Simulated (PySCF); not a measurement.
**One shape, several levels: triplet HOI**

We compute a comparison of 6 runs (U-r2SCAN/def2-TZVPP, U-revPBE/def2-TZVPP, UM06-L/def2-TZVPP, USVWN5/def2-TZVPP, UTPSS/def2-TZVPP, UCCSD(T)/def2-TZVPP) of triplet HOI. The job is set up through a Python script.

Program for the calculation: PySCF 2.14.0.

2 further runs of the same task are left out: 2 set aside as unsound or not needed.

**1. The system as given**

The species is HOI (3 atoms), meant as a triplet with charge 0. SMILES of the parent species: `OI`. The shape is that of a PBE0-D4/def2-TZVP optimisation. That shape belongs to the parent species and isn't relaxed for this state.

Bond lengths: O1–I2 1.974 Å, O1–H3 0.964 Å. Angles: I2–O1–H3 105.3°.

**2. A single-point energy at U-r2SCAN/def2-TZVPP (core potential) (run 1)**

File input.py:

```python
from pyscf import gto, dft

mol = gto.M(
    atom=[
    ('O', (-0.376230, -0.467640, -0.253400)),
    ('I', (1.247110, 0.130190, 0.697040)),
    ('H', (-0.870890, 0.337450, -0.443630)),
],
    verbose=4,
    basis='def2-tzvpp',
    max_memory=1860,
    spin=2,
    ecp={'I': 'def2-svp'},
)

mf = dft.UKS(mol)
mf.xc = 'r2scan'
mf.grids.level = 5
mf.conv_tol = 1e-10
mf.kernel()
if not mf.converged:
    mf = mf.newton().run(mf.mo_coeff, mf.mo_occ)

e_tot = mf.e_tot
print(f'total energy: {e_tot:.8f} hartree')
```

On the command line:

```bash
$ OMP_NUM_THREADS=1 python input.py
```

Standard output:

```text
PySCF version 2.14.0

[... 69 lines left out ...]
[... the frontier-level lines of each cycle are left out ...]
[... 17 lines left out ...]
[... 17 lines left out ...]
[... 17 lines left out ...]
[... 1 line left out ...]
cycle= 13 E= -373.534116370927  delta_E= -7.11e-10  |g|= 1.11e-05  |ddm|= 5.57e-05


cycle= 14 E= -373.53411637098  delta_E= -5.26e-11  |g|= 7.01e-06  |ddm|= 2.53e-05


Extra cycle  E= -373.534116370842  delta_E= 1.38e-10  |g|= 1.87e-05  |ddm|= 2.24e-05
converged SCF energy = -373.534116370842  <S^2> = 2.0078282  2S+1 = 3.0052142
total energy: -373.53411637 hartree
```

Wall time 62 s (1 thread of Arm Neoverse N1, shared host); peak memory 0.5 GiB.

**3. The energy at U-revPBE/def2-TZVPP (core potential) (run 2)**

File job.py:

```python
from pyscf import gto, dft

system = gto.M(
    atom='O -0.376230 -0.467640 -0.253400; I 1.247110 0.130190 0.697040; H -0.870890 0.337450 -0.443630',
    verbose=4,
    max_memory=1860,
    charge=0,
    ecp={'I': 'def2-svp'},
    spin=2,
    basis='def2-tzvpp',
)

mf = dft.UKS(system, xc='revpbe')
mf.grids.level = 5
mf.conv_tol = 1e-10
mf.kernel()
if not mf.converged:
    mf = mf.newton().run(mf.mo_coeff, mf.mo_occ)

e_final = mf.e_tot
print(f'total energy: {e_final:.8f} hartree')
```

On the command line:

```bash
$ OMP_NUM_THREADS=1 python job.py
```

Standard output:

```text
PySCF version 2.14.0

[... 74 lines left out ...]
[... the frontier-level lines of each cycle are left out ...]
[... 17 lines left out ...]
[... 17 lines left out ...]
[... 17 lines left out ...]
[... 1 line left out ...]
cycle= 14 E= -373.478283152894  delta_E= -6.91e-10  |g|= 5.83e-06  |ddm|= 3.65e-05


cycle= 15 E= -373.478283152906  delta_E= -1.24e-11  |g|= 3.24e-06  |ddm|= 8.61e-06


Extra cycle  E= -373.478283152812  delta_E= 9.47e-11  |g|= 1.44e-05  |ddm|= 1.46e-05
converged SCF energy = -373.478283152812  <S^2> = 2.0035362  2S+1 = 3.0023566
total energy: -373.47828315 hartree
```

Run time: 28 s. Hardware: 1 thread of Arm Neoverse N1, shared host; peak memory 0.47 GiB.

Run 3 isn't shown in full; the table further down has it.

**4. The energy at USVWN5/def2-TZVPP (core potential) (run 4)**

File run.py:

```python
from pyscf import gto, dft

molecule = gto.M(
    atom='''
O     -0.376230    -0.467640    -0.253400
I      1.247110     0.130190     0.697040
H     -0.870890     0.337450    -0.443630
''',
    spin=2,
    charge=0,
    ecp={'I': 'def2-svp'},
    verbose=3,
    max_memory=1860,
    basis='def2-tzvpp',
)

mf = dft.UKS(molecule)
mf.xc = 'svwn'
mf.conv_tol = 1e-10
mf.grids.level = 5
mf.kernel()
if not mf.converged:
    mf = mf.newton().run(mf.mo_coeff, mf.mo_occ)

e_tot = mf.e_tot
print('Final energy', e_tot)
```

On the command line:

```bash
$ OMP_NUM_THREADS=1 python run.py
```

Standard output:

```text
WARN: HOMO -0.757266747852416 >= LUMO -0.786522409629086

WARN: HOMO -0.0728503402283884 >= LUMO -0.0799943141999577

WARN: HOMO -0.182676900960615 >= LUMO -0.240470806830246

WARN: HOMO -0.141928697745506 >= LUMO -0.208405777760653

WARN: HOMO -0.161327736916917 >= LUMO -0.233119097941376

WARN: HOMO -0.150804025088433 >= LUMO -0.2233491366995

WARN: HOMO -0.150675757369761 >= LUMO -0.223590624614561

WARN: HOMO -0.151503008547643 >= LUMO -0.224481141563366

WARN: HOMO -0.151392293503459 >= LUMO -0.224290892039052

WARN: HOMO -0.151354870021898 >= LUMO -0.224239833467467

WARN: HOMO -0.151379817535528 >= LUMO -0.224265454568581

WARN: HOMO -0.151380747056638 >= LUMO -0.224266756763409

WARN: HOMO -0.151380605888804 >= LUMO -0.224266227926585

WARN: HOMO -0.151380637966671 >= LUMO -0.22426626175807

WARN: HOMO -0.151380628950633 >= LUMO -0.224266224499511

converged SCF energy = -372.507580555013  <S^2> = 2.0021497  2S+1 = 3.0014328
Final energy -372.50758055501325
```

Wall time 19 s (1 thread of Arm Neoverse N1, shared host); peak memory 0.3 GiB.

Run 5 isn't shown in full; the table further down has it.

**5. The energy at UCCSD(T)/def2-TZVPP (core potential) (run 6)**

File job.py:

```python
from pyscf import gto, cc

molecule = gto.M(
    atom=[
    ('O', (-0.376230, -0.467640, -0.253400)),
    ('I', (1.247110, 0.130190, 0.697040)),
    ('H', (-0.870890, 0.337450, -0.443630)),
],
    basis='def2-tzvpp',
    max_memory=1860,
    spin=2,
    verbose=4,
    ecp={'I': 'def2-svp'},
)

calc0 = molecule.UHF()
calc0.conv_tol = 1e-10
calc0.kernel()
if not calc0.converged:
    calc0 = calc0.newton().run(calc0.mo_coeff, calc0.mo_occ)

mycc = cc.CCSD(calc0, frozen=5)
mycc.kernel()
e_t = mycc.ccsd_t()
energy = mycc.e_tot + e_t
print('E(%s) = %.9f' % ('CCSD(T)', energy))
```

On the command line:

```bash
$ OMP_NUM_THREADS=1 python job.py
```

Standard output:

```text
PySCF version 2.14.0

[... 118 lines left out ...]
SCF not converged.
[... 47 lines left out ...]
converged SCF energy = -372.017840191359  <S^2> = 2.0297666  2S+1 = 3.0197792
[... 31 lines left out ...]
UCCSD converged
[... 2 lines left out ...]
E(CCSD(T)) = -372.746499411
```

Run time: 8 min. Hardware: 1 thread of Arm Neoverse N1, shared host; peak memory 2.9 GiB.

**6. All runs side by side**

| run | level | integration grid | frozen core orbitals | energy (Eh) | dipole moment (D) of the reference | HOMO energy (eV) | ⟨S²⟩ | wall time |
| --- | --- | --- | --- | --- | --- | --- | --- | --- |
| 1 | U-r2SCAN/def2-TZVPP (core potential) | 5 | – | -373.534116 | 1.32 | -4.30 | 2.008 | 62 s |
| 2 | U-revPBE/def2-TZVPP (core potential) | 5 | – | -373.478283 | 1.26 | -3.96 | 2.004 | 28 s |
| 3 | UM06-L/def2-TZVPP (core potential) | 5 | – | -373.610756 | 1.30 | -3.97 | 2.008 | 65 s |
| 4 | USVWN5/def2-TZVPP (core potential) | 5 | – | -372.507581 | 1.31 | -4.12 | 2.002 | 19 s |
| 5 | UTPSS/def2-TZVPP (core potential) | 5 | – | -373.353603 | 1.29 | -4.07 | 2.004 | 66 s |
| 6 | UCCSD(T)/def2-TZVPP (core potential) | – | 5 | -372.746499 | 1.61 | -8.04 | 2.030 | 8 min |

**7. Outcome**

| quantity | value |
| --- | --- |
| run 6: total energy | -372.74650 Eh |
| run 6: dipole moment (Hartree–Fock density) | 1.61 D |
| run 6: HOMO energy (Hartree–Fock orbitals) (highest over α and β) | -8.04 eV |
| run 6: LUMO energy (Hartree–Fock orbitals) (lowest over α and β) | -1.10 eV |
| run 6: correlation energy (5 core orbitals frozen) | -728.7 mEh |
| run 6: (T) correction | -19.74 mEh |
| run 6: ⟨S²⟩ of the reference determinant | 2.030 |
| run 6: T1 diagnostic | 0.026 |

**Reading.** Over runs 1, 2, 3, 4, 5 the dipole moment (its size) runs from 1.26 D (U-revPBE/def2-TZVPP) to 1.32 D (U-r2SCAN/def2-TZVPP). Totals of different functionals can't be ranked against each other. All runs together took 12 min, the longest 8 min.
